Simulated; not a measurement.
**Li2Se (Fm-3m): how far a G0W0 gap depends on its settings**

How well converged is a G0W0 gap of antifluorite Li2Se?

The runs shown are made with an electronic-structure code. G0W0, plane waves. Computed at 0 K without zero-point motion; spin polarisation is off.

3 further runs of the same task are left out: 1 for a known fault of the program, 2 that didn't finish.

## 1. The structure to begin with

The cell was relaxed beforehand with r2SCAN.

It is cubic, Fm-3m (No. 225); a = 5.987 Å in the conventional setting, 17.88 Å³ an atom. Around Se lie 8 Li at 2.59 Å; around Li lie 4 Se at 2.59 Å.

As a file:

```
CELL_PARAMETERS angstrom
0.00000 2.99352 2.99352
2.99352 0.00000 2.99352
2.99352 2.99352 0.00000
ATOMIC_POSITIONS crystal
Se 0.00000 0.00000 0.00000
Li 0.25000 0.25000 0.25000
Li 0.75000 0.75000 0.75000
```

## 2. From PBE, 30 empty bands, 10 eV

input.yaml

```yaml
crystal:
  lattice:
    - [0.0, 2.9935210596, 2.9935210596]
    - [2.9935210596, 0.0, 2.9935210596]
    - [2.9935210596, 2.9935210596, 0.0]
  atoms:
    - { symbol: Se, position: [0.0, 0.0, 0.0] }
    - { symbol: Li, position: [0.25, 0.25, 0.25] }
    - { symbol: Li, position: [0.75, 0.75, 0.75] }
kpoints:
  mp_grid: { grid: [4, 4, 4] }
hamiltonian:
  xc: pbe
scf:
  occupations: { method: fixed }
gw:
  n_empty_bands: 30
  ecut_chi: 10
  qp_bands: [v1, c1]
  qp_kpoints: band_edges
  screening: { model: contour_deformation }
```

Launch:

```console
> dft run input.yaml --threads 4 --pin off --max-ram 3686MiB --backend cpu --events-out ev --progress --plain --runs-dir out
```

The log of the run (excerpt; [...] marks lines left out):

```text
Warning: RAYON_NUM_THREADS=4 ignored (pool sized by the plan → 4); use --threads N
[...]
Pseudopotentials: kind: paw
Pseudopotential: Se, paw, valence charge 16, recommended cutoff 420 eV (normal), Se.paw
Pseudopotential: Li, paw, valence charge 3, recommended cutoff 420 eV (normal), Li.paw
Functional definition: PBE
[...]
Crystal: 3 atoms, lattice volume = 53.651 Å³
Basis set: ecut = 420 eV, 1067 PW (Γ)
Bands: 15, of which v1, the nominal top of the filled ones, is band 11 counted from 1 (10 counted from 0)
Symmetry: 48 space group operations
Space group: Fm-3m (ITA 225), of the structure as read, at distance tolerance 3.8e-5 Å
k-points: 8 of 64
[...]
SCF iter   1: F=—  HF=-5882.254103 eV  |F-HF|=—  |Δ(HF+E_count)|=         —  Δρ=6.26e-4  dr2=3.34e-4  ethr=1.77e-3  ⟨swp⟩=4.1  Hψ=499  notcnv=0  defer=5
[...]
SCF iter   6: F=-5882.253777 eV  HF=-5882.253777 eV  |F-HF|=8.19e-8  |Δ(HF+E_count)|=   3.79e-7  Δρ=9.01e-6  dr2=7.11e-8  ethr=4.55e-10  ⟨swp⟩=3.6  Hψ=495  notcnv=0
[...]
NSCF: frozen V_eff on 8 k-points
G₀W₀ screening: q 1/8
G₀W₀ screening: q 2/8 (q-point 5)
G₀W₀ screening: q 3/8 (q-point 6)
G₀W₀ screening: q 4/8 (q-point 2)
G₀W₀ screening: q 5/8 (q-point 4)
G₀W₀ screening: q 6/8 (q-point 8)
G₀W₀ screening: q 7/8 (q-point 3)
G₀W₀ screening: q 8/8 (q-point 7)
G₀W₀ self-energy: k 1/5
G₀W₀ self-energy: k 2/5
G₀W₀ self-energy: k 3/5
G₀W₀ self-energy: k 4/5
G₀W₀ self-energy: k 5/5
NSCF: frozen V_eff on 1 k-points
[...]
  gw.qp_kpoints: band_edges: 5 of 8 stored k-points solved, in 1 pass; an edge of the gap read off the rows below is read off those points alone
    valence top: of the k-points left out ik 5 came nearest to being solved in a further pass, in band 11 (counted from 1, as in the quasiparticle table): it holds the edge there only if its correction is more favourable than any solved in that band by at least 0.569 eV; those differ by 0.172 eV
    conduction bottom: of the k-points left out ik 4 came nearest to being solved in a further pass, in band 12 (counted from 1, as in the quasiparticle table): it holds the edge there only if its correction is more favourable than any solved in that band by at least 1.450 eV; those [...]
    ik  band        ε_KS         Σx   Σc(E_QP)       V_xc       Z   E_QP_lin       E_QP  E_QP is
     0    11      3.4868   -17.2994     2.3900   -14.4278  0.8147     3.0022     3.0051  root
     0    12      6.9023    -5.8258    -3.2200    -9.8004  0.8187     7.6635     7.6568  root
     1    11      3.1934   -16.9748     2.4422   -14.0189  0.8110     2.6763     2.6797  root
     1    12      8.0417    -5.6378    -3.3316    -9.8529  0.8150     8.9353     8.9252  root
     2    11      2.9547   -16.8305     2.5154   -13.7710  0.8078     2.4066     2.4105  root
     2    12      8.6217    -5.4728    -3.3979    -9.8445  0.8137     9.6082     9.5955  root
     3    11      2.6461   -16.3513     2.5431   -13.2259  0.8038     2.0591     2.0638  root
     3    12      7.7330    -4.8626    -3.2517    -8.8226  0.8166     8.4475     8.4413  root
     6    11      2.0338   -16.0317     2.7360   -12.6415  0.7944     1.3728     1.3797  root
     6    12      6.4562    -3.8559    -3.0304    -7.4109  0.8221     6.9837     6.9808  root
```

It took 3.6 s on 4 threads of an x86-64 CPU, shared host; peak memory 0.32 GiB.

The run ends with 3.98 eV on its mesh, which is not to be quoted. The screening cutoff is far too low to describe local fields.

## 3. From PBE, 60 empty bands, 80 eV

Changes to input.yaml since step 2:

```diff
@@ -16,6 +16,6 @@
 gw:
-  n_empty_bands: 30
-  ecut_chi: 10
+  n_empty_bands: 60
+  ecut_chi: 80
   qp_bands: [v1, c1]
   qp_kpoints: band_edges
-  screening: { model: contour_deformation }
+  screening: { model: godby_needs }
```

Launch:

```console
> dft run input.yaml --threads 4 --pin off --max-ram 3686MiB --backend cpu --events-out ev --progress --plain --runs-dir out
```

The log of the run:

```text
Warning: RAYON_NUM_THREADS=4 ignored (pool sized by the plan → 4); use --threads N
Engine: dft, x86_64-unknown-linux-gnu
[... 4 set-up lines as earlier in the session ...]
  parameter kappa = 0.804
  parameter beta = 0.06672455060314922
  exchange = pbe_x(kappa = kappa, mu = beta*pi^2/3)
  correlation = pbe_c(beta = beta)
Crystal: 3 atoms, lattice volume = 53.651 Å³
Basis set: ecut = 420 eV, 1067 PW (Γ)
Bands: 15, of which v1, the nominal top of the filled ones, is band 11 counted from 1 (10 counted from 0)
[... 2 set-up lines as earlier in the session ...]
k-points: 8 of 64
Non-local potential: Se, projectors of the file, l = 0: 2, l = 1: 2, l = 2: 3, l = 3: 1
Non-local potential: Li, projectors of the file, l = 0: 3, l = 1: 2, l = 2: 1
PAW form: soft (Blöchl's): semilocal exchange-correlation on the pseudo side does not see the compensation charge
PAW one-centre angular grid: Se, 590 points (default); XC on 64 Gauss nodes
PAW one-centre angular grid: Li, 110 points (default); XC on 64 Gauss nodes
Initial density: superposition of atomic densities (neutral atoms: chi_scale 0, normalization atom), corrected by the library's trained network
Initial wavefunctions: pseudopotential atomic-orbital guess
Functional: x = pbe(κ = 0.804, μ = 0.2195149727645171), c = pbe(β = 0.06672455060314922)
SCF iter   1: F=—  HF=-5882.254103 eV  |F-HF|=—  |Δ(HF+E_count)|=         —  Δρ=6.26e-4  dr2=3.34e-4  ethr=1.77e-3  ⟨swp⟩=4.1  Hψ=499  notcnv=0  defer=5
preconditioner: auto → none  [insulator: Δε(μ)=2.978 eV  Ē_g=10.396 eV  n_scr=14 (ndim 8)  ℏωp=14.3 eV  f_vac=0.048  ε∞_Penn≈2.9]
SCF iter   2: F=—  HF=-5882.253825 eV  |F-HF|=—  |Δ(HF+E_count)|=   2.78e-4  Δρ=3.93e-4  dr2=1.20e-4  ethr=1.52e-6  ⟨swp⟩=2.0  Hψ=292  notcnv=0  defer=12
SCF iter   3: F=—  HF=-5882.253773 eV  |F-HF|=—  |Δ(HF+E_count)|=   5.26e-5  Δρ=1.61e-4  dr2=1.30e-5  ethr=5.47e-7  ⟨swp⟩=3.0  Hψ=210  notcnv=0  defer=7
SCF iter   4: F=—  HF=-5882.253779 eV  |F-HF|=—  |Δ(HF+E_count)|=   6.27e-6  Δρ=7.56e-5  dr2=4.89e-6  ethr=5.90e-8  ⟨swp⟩=2.0  Hψ=208  notcnv=0  defer=4
SCF iter   5: F=—  HF=-5882.253777 eV  |F-HF|=—  |Δ(HF+E_count)|=   1.53e-6  Δρ=3.37e-5  dr2=9.56e-7  ethr=2.22e-8  ⟨swp⟩=2.1  Hψ=153  notcnv=0  defer=4
SCF iter   6: F=-5882.253777 eV  HF=-5882.253777 eV  |F-HF|=8.19e-8  |Δ(HF+E_count)|=   3.79e-7  Δρ=9.01e-6  dr2=7.11e-8  ethr=4.55e-10  ⟨swp⟩=3.6  Hψ=495  notcnv=0
SCF 1 converged in 6 iterations: F = -5882.253777 eV  dr2 = 7.11e-8
NSCF: frozen V_eff on 8 k-points
G₀W₀ screening: q 1/8
G₀W₀ screening: q 2/8 (q-point 5)
G₀W₀ screening: q 3/8 (q-point 6)
G₀W₀ screening: q 4/8 (q-point 2)
G₀W₀ screening: q 5/8 (q-point 4)
G₀W₀ screening: q 6/8 (q-point 8)
G₀W₀ screening: q 7/8 (q-point 3)
G₀W₀ screening: q 8/8 (q-point 7)
G₀W₀ self-energy: k 1/5
G₀W₀ self-energy: k 2/5
G₀W₀ self-energy: k 3/5
G₀W₀ self-energy: k 4/5
G₀W₀ self-energy: k 5/5
NSCF: frozen V_eff on 1 k-points
SCF converged after 6 iterations
Free energy (F): -5882.253777 eV
Harris-Foulkes:  -5882.253777 eV  (|F-HF|=8.19e-8)
Internal energy: -5882.253777 eV  (E = F + TS)
E sigma→0 (E₀):  -5882.253777 eV
Fermi energy:    3.486773 eV
--- Per-component energies (eV) ---
  E_band       = -588.446525
  E_kinetic    = 164.438209
  E_local      = -3011.818235  (includes V_loc(G=0)·N_el)
  E_nonlocal   = -662.896716
  E_hartree    = 1427.681994
  E_xc         = -127.221716
  E_vxc        = -127.905244  (∫ρ·V_xc dr)
  E_paw        = -1952.958740  (= ΣΔE_a)
  E_vpaw       = 194.388124  (= ΣTr[D̂ρ^β])
  E_aug_tail   = -0.000422  (compensation charges beyond the density's cutoff)
  E_ewald      = -1719.478151
  E_smearing   = -0.000000  (= −TS)
  E_closure    = 0.000000  (closes the sum)
  Σ components = -5882.253777   (vs F -5882.253777, Δ=0.00e0)
--- Band table (eV; the first three rows and the last of 8) ---
  k-point 0: bands = ["-42.0955", "-42.0955", "-42.0955", "-42.0912", "-42.0912", "-41.2095", "-41.1849", "-7.9279", "3.4868", "3.4868", "3.4868", "6.9023", "9.1142", "9.1142", "9.1142"]
  k-point 1: bands = ["-42.0960", "-42.0954", "-42.0954", "-42.0912", "-42.0912", "-41.2056", "-41.1878", "-7.7533", "1.7126", "3.1934", "3.1934", "8.0417", "9.6593", "9.6593", "10.3986"]
  k-point 2: bands = ["-42.0965", "-42.0954", "-42.0954", "-42.0912", "-42.0912", "-41.1968", "-41.1956", "-7.5577", "0.5550", "2.9547", "2.9547", "8.6217", "9.4534", "9.4534", "11.4679"]
  k-point 7: bands = ["-42.0961", "-42.0961", "-42.0953", "-42.0913", "-42.0912", "-41.1958", "-41.1958", "-7.4384", "1.5675", "1.5675", "1.7122", "8.6510", "9.8949", "11.5512", "11.5512"]
--- G₀W₀: ω_p = 23.7783 eV, 64 q-points, 60 empty bands' worth ---
  eigenvalues of the whole cell's RPA ε∞ on this k-mesh (on a slab, of 1 + 4πα/V) = 4.2444, 4.2444, 4.2444; static W/v taken at q = 0 is 0.235606
  GN-PPA: 202652/490653 pairs with Re ω̃² < 0 across q-mesh
  bands read: the sum over 71 bands ends inside a degenerate multiplet in 2 slots, whose members it reads at an even weight; the widest, k=3: bands 71 to 72 (counted from 1) at 1/2 each
  gw.qp_kpoints: band_edges: 5 of 8 stored k-points solved, in 1 pass; an edge of the gap read off the rows below is read off those points alone
    valence top: of the k-points left out ik 5 came nearest to being solved in a further pass, in band 11 (counted from 1, as in the quasiparticle table): it holds the edge there only if its correction is more favourable than any solved in that band by at least 0.569 eV; those differ by 0.213 eV
    conduction bottom: of the k-points left out ik 4 came nearest to being solved in a further pass, in band 12 (counted from 1, as in the quasiparticle table): it holds the edge there only if its correction is more favourable than any solved in that band by at least 1.450 eV; those differ by 0.315 eV
    ik  band        ε_KS         Σx   Σc(E_QP)       V_xc       Z   E_QP_lin       E_QP  E_QP is
     0    11      3.4868   -17.2994     2.0041   -14.4278  0.7945     2.6134     2.6192  root
     0    12      6.9023    -5.8258    -3.4507    -9.8004  0.8199     7.4284     7.4261  root
     1    11      3.1934   -16.9748     2.0480   -14.0189  0.7934     2.2789     2.2855  root
     1    12      8.0417    -5.6378    -3.6052    -9.8529  0.8161     8.6546     8.6516  root
     2    11      2.9547   -16.8305     2.1143   -13.7710  0.7922     2.0020     2.0094  root
     2    12      8.6217    -5.4728    -3.7265    -9.8445  0.8144     9.2706     9.2668  root
     3    11      2.6461   -16.3513     2.1364   -13.2259  0.7912     1.6497     1.6572  root
     3    12      7.7330    -4.8626    -3.4684    -8.8226  0.8188     8.2266     8.2246  root
     6    11      2.0338   -16.0317     2.3092   -12.6415  0.7872     0.9456     0.9529  root
     6    12      6.4562    -3.8559    -3.2249    -7.4109  0.8258     6.7871     6.7863  root
```

Run time: 5.1 s. Hardware: 4 threads of an x86-64 CPU, shared host; peak memory 0.35 GiB.

On its 4×4×4 mesh the gap goes from 2.97 eV (PBE) to 4.17 eV, a shift of +1.20 eV, with 60 empty bands and a screening cutoff of 80 eV. The renormalisation factors Z of the two edge bands lie between 0.79 and 0.83.

(Continued in part 2 of 2.)
